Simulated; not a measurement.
# C2F6 (hexafluoroethane) at CCSD/6-31G(d) (spherical functions)

Aim: the energy change on altering one bond length of C2F6 (hexafluoroethane) at CCSD/6-31G* (spherical functions), from 2 runs. 

The results are computed with an electronic-structure code.

48 further runs of the same task are left out: 10 that didn't finish, 38 set aside as unsound or not needed. Runs told in other sessions of the task aren't counted.

**1. The structure to begin with**

C2F6 has 8 atoms, charge 0, and is taken as a singlet. As SMILES, `FC(F)(F)C(F)(F)F`. Geometry: relaxed at PBE0-D4/def2-TZVP.

Bond lengths: F1–C2 1.325 Å, C2–F3 1.325 Å, C2–F4 1.325 Å, C2–C5 1.549 Å, C5–F6 1.325 Å, C5–F7 1.325 Å, C5–F8 1.325 Å. Some angles: F1–C2–F3 109.1°, F1–C2–F4 109.1°, F1–C2–C5 109.8°, F3–C2–F4 109.1°, F3–C2–C5 109.8°, F4–C2–C5 109.8°, C2–C5–F6 109.8°, C2–C5–F7 109.8°, C2–C5–F8 109.8°, F6–C5–F7 109.1°.

**2. A single-point energy at CCSD/6-31G(d) (spherical functions)**

Contents of in.yaml:

```yaml
crystal:
  periodic: [false, false, false]
  atoms:
    - {symbol: F, position_ang: [1.065570, -0.767260, 1.152000]}
    - {symbol: C, position_ang: [0.662650, -0.397300, -0.054910]}
    - {symbol: F, position_ang: [1.596070, 0.361280, -0.610920]}
    - {symbol: F, position_ang: [0.478560, -1.476610, -0.801220]}
    - {symbol: C, position_ang: [-0.662670, 0.397270, 0.054890]}
    - {symbol: F, position_ang: [-0.477000, 1.479670, 0.796360]}
    - {symbol: F, position_ang: [-1.068680, 0.762200, -1.152500]}
    - {symbol: F, position_ang: [-1.594500, -0.359250, 0.616310]}
basis:
  gaussian:
    orbitals: 6-31G_st_-spherical.json
correlation:
  method: ccsd
  frozen_orbitals: {C: 1, F: 1}
accuracy: high
scf:
  omitted_lower_state_checks: [cluster_reference, increment]
```

The basis set 6-31G* is read from a file made from the Basis Set Exchange's data (not shown).

On the command line:

```console
$ dft run in.yaml --threads 1 --pin off --max-ram 3480MiB --events-out events.jsonl --progress --plain --runs-dir runs
```

Output:

```text
Warning: RAYON_NUM_THREADS=1 ignored (pool sized by the plan → 1); use --threads N
Functional definition: HF
  name "HF"
  exchange = exact_x
  correlation = 0
these checks for a lower state are left out or cut short: cluster_reference, increment
2589 factors; integrals over basis functions are off by at most 3.2e-9 eV
mean field evaluation 1: about -18289.8950 eV, gradient 5.9e1 eV
mean field evaluation 2: about -18289.9882 eV, gradient 5.9e1 eV
mean field evaluation 4: about -18296.2404 eV, gradient 4.0e0 eV
mean field evaluation 8: about -18296.2974 eV, gradient 2.2e-1 eV
mean field evaluation 16: about -18296.2977 eV, gradient 1.7e-8 eV
mean field -18296.29766282 eV, -672.3765374328 hartree, gradient 1.7e-8 eV, S^2 0.000000; 0 other end points of the search recorded, 0 dependent functions left out
8 core orbitals not correlated: weight in the atoms' cores, before any rotation towards them, 1.000 or more for the frozen orbitals, at most 0.000 for the correlated occupied ones
reference -18296.29766282 eV, -672.3765374328 hartree; 25, 25 occupied and 79, 79 virtual orbitals, 2589 factors
second order -34.18530507 eV of doubles, -0.00000000 eV of singles
cycle   1  -33.61273237 eV  change    5.7e-1 eV  update   1.3e-1
cycle   2  -34.35755293 eV  change   -7.4e-1 eV  update   3.4e-2
cycle   3  -34.51797469 eV  change   -1.6e-1 eV  update   1.6e-2
cycle   4  -34.51351366 eV  change    4.5e-3 eV  update   3.0e-3
cycle   5  -34.51174046 eV  change    1.8e-3 eV  update   1.3e-3
cycle   6  -34.51204675 eV  change   -3.1e-4 eV  update   3.5e-4
cycle   7  -34.51178493 eV  change    2.6e-4 eV  update   1.1e-4
cycle   8  -34.51167422 eV  change    1.1e-4 eV  update   2.8e-5
cycle   9  -34.51168633 eV  change   -1.2e-5 eV  update   7.1e-6
cycle  10  -34.51169391 eV  change   -7.6e-6 eV  update   2.2e-6
cycle  11  -34.51169229 eV  change    1.6e-6 eV  update   6.7e-7
cycle  12  -34.51169321 eV  change   -9.2e-7 eV  update   2.5e-7
cycle  13  -34.51169341 eV  change   -1.9e-7 eV  update   8.3e-8
cycle  14  -34.51169348 eV  change   -7.8e-8 eV  update   4.1e-8
cycle  15  -34.51169376 eV  change   -2.7e-7 eV  update   1.2e-7
cycle  16  -34.51169375 eV  change    2.9e-9 eV  update   2.4e-8
cycle  17  -34.51169378 eV  change   -2.2e-8 eV  update   6.0e-9
cycle  18  -34.51169377 eV  change    2.1e-9 eV  update   1.8e-9
Total energy: -18330.80935660 eV, -673.6448187861 hartree
Checks for a lower state left out: cluster_reference, increment
```

Run time: 96 s. Hardware: 1 thread of Arm Neoverse V1, shared host; peak memory 1.2 GiB.

**3. The distorted shape, same level**

Contents of in.yaml:

```yaml
crystal:
  periodic: [false, false, false]
  atoms:
    - {symbol: F, position_ang: [1.157617, -0.227594, 1.525163]}
    - {symbol: C, position_ang: [0.754697, 0.142366, 0.318253]}
    - {symbol: F, position_ang: [1.688117, 0.900946, -0.237757]}
    - {symbol: F, position_ang: [0.478560, -1.476610, -0.801220]}
    - {symbol: C, position_ang: [-0.570623, 0.936936, 0.428053]}
    - {symbol: F, position_ang: [-0.384953, 2.019336, 1.169523]}
    - {symbol: F, position_ang: [-0.976633, 1.301866, -0.779337]}
    - {symbol: F, position_ang: [-1.502453, 0.180416, 0.989473]}
basis:
  gaussian:
    orbitals: 6-31G_st_-spherical.json
magnetization:
  spin_polarized: false
  initial_magnetization: 0
correlation:
  method: ccsd
  frozen_orbitals: {C: 1, F: 1}
accuracy: high
scf:
  omitted_lower_state_checks: [cluster_reference, increment]
```

The basis set 6-31G* is read from a file made from the Basis Set Exchange's data (not shown).

On the command line:

```console
$ dft run in.yaml --threads 1 --pin off --max-ram 3480MiB --events-out events.jsonl --progress --plain --runs-dir runs
```

Output:

```text
Warning: RAYON_NUM_THREADS=1 ignored (pool sized by the plan → 1); use --threads N
Functional definition: HF
  name "HF"
  exchange = exact_x
  correlation = 0
these checks for a lower state are left out or cut short: cluster_reference, increment
2551 factors; integrals over basis functions are off by at most 3.2e-9 eV
mean field evaluation 1: about -18282.4547 eV, gradient 6.8e1 eV
mean field evaluation 2: about -18282.5349 eV, gradient 6.8e1 eV
mean field evaluation 4: about -18292.0663 eV, gradient 6.9e0 eV
mean field evaluation 8: about -18292.2382 eV, gradient 8.6e-1 eV
mean field evaluation 16: about -18292.2431 eV, gradient 4.2e-7 eV
mean field -18292.24307808 eV, -672.2275341918 hartree, gradient 2.1e-8 eV, S^2 0.000000; 0 other end points of the search recorded, 0 dependent functions left out; unrestricted orbitals would lower it
8 core orbitals not correlated: weight in the atoms' cores, before any rotation towards them, 1.000 or more for the frozen orbitals, at most 0.000 for the correlated occupied ones
reference -18292.24307808 eV, -672.2275341918 hartree; 25, 25 occupied and 79, 79 virtual orbitals, 2551 factors
second order -35.23757878 eV of doubles, -0.00000000 eV of singles
cycle   1  -34.22739856 eV  change     1.0e0 eV  update   1.7e-1
cycle   2  -35.15658916 eV  change   -9.3e-1 eV  update   6.3e-2
cycle   3  -35.41273370 eV  change   -2.6e-1 eV  update   3.0e-2
cycle   4  -35.42924233 eV  change   -1.7e-2 eV  update   9.4e-3
cycle   5  -35.41426726 eV  change    1.5e-2 eV  update   4.4e-3
cycle   6  -35.41515430 eV  change   -8.9e-4 eV  update   1.6e-3
cycle   7  -35.41564335 eV  change   -4.9e-4 eV  update   6.4e-4
cycle   8  -35.41497655 eV  change    6.7e-4 eV  update   2.5e-4
cycle   9  -35.41518567 eV  change   -2.1e-4 eV  update   1.0e-4
cycle  10  -35.41536501 eV  change   -1.8e-4 eV  update   4.9e-5
cycle  11  -35.41530087 eV  change    6.4e-5 eV  update   3.0e-5
cycle  12  -35.41530330 eV  change   -2.4e-6 eV  update   2.0e-5
cycle  13  -35.41529913 eV  change    4.2e-6 eV  update   9.7e-6
cycle  14  -35.41530195 eV  change   -2.8e-6 eV  update   4.3e-6
cycle  15  -35.41530954 eV  change   -7.6e-6 eV  update   1.8e-6
cycle  16  -35.41531114 eV  change   -1.6e-6 eV  update   7.8e-7
cycle  17  -35.41531162 eV  change   -4.8e-7 eV  update   4.2e-7
cycle  18  -35.41531105 eV  change    5.6e-7 eV  update   1.5e-7
cycle  19  -35.41531099 eV  change    6.6e-8 eV  update   6.3e-8
cycle  20  -35.41531073 eV  change    2.6e-7 eV  update   1.5e-7
cycle  21  -35.41531067 eV  change    6.3e-8 eV  update   3.9e-8
cycle  22  -35.41531073 eV  change   -5.7e-8 eV  update   1.4e-8
cycle  23  -35.41531073 eV  change   -4.6e-9 eV  update   7.2e-9
cycle  24  -35.41531074 eV  change   -8.6e-9 eV  update   2.2e-9
cycle  25  -35.41531074 eV  change  -5.8e-10 eV  update  9.1e-10
Total energy: -18327.65838882 eV, -673.5290228561 hartree
Checks for a lower state left out: cluster_reference, increment
```

Run time: 2.1 min. Hardware: 1 thread of Arm Neoverse V1, shared host; peak memory 1.2 GiB.

**4. Summary of results**

At CCSD/6-31G* (spherical functions), 8 core orbitals frozen:

| quantity | value |
| --- | --- |
| first shape: total energy | -673.64482 Eh |
| first shape: correlation energy (8 core orbitals frozen) | -1268.3 mEh |
| first shape: T1 diagnostic | 0.012 |
| distorted shape: total energy | -673.52902 Eh |
| distorted shape: correlation energy (8 core orbitals frozen) | -1301.5 mEh |
| distorted shape: T1 diagnostic | 0.017 |
| energy change with the C2–F4 bond stretched from 1.325 to 1.988 Å | 3.151 eV |

One bond (distorted shape) is far stretched, which a spin-restricted single reference describes badly; a broken-symmetry solution may lie lower. With the C2–F4 bond stretched from 1.325 to 1.988 Å the energy rises by 3.15 eV (304 kJ/mol). The first shape isn't relaxed at this level, so the change isn't measured from a minimum. A restricted reference can't describe the breaking bond well at this length. The restricted solution (distorted shape) is unstable to spin breaking: an unrestricted one lies lower.
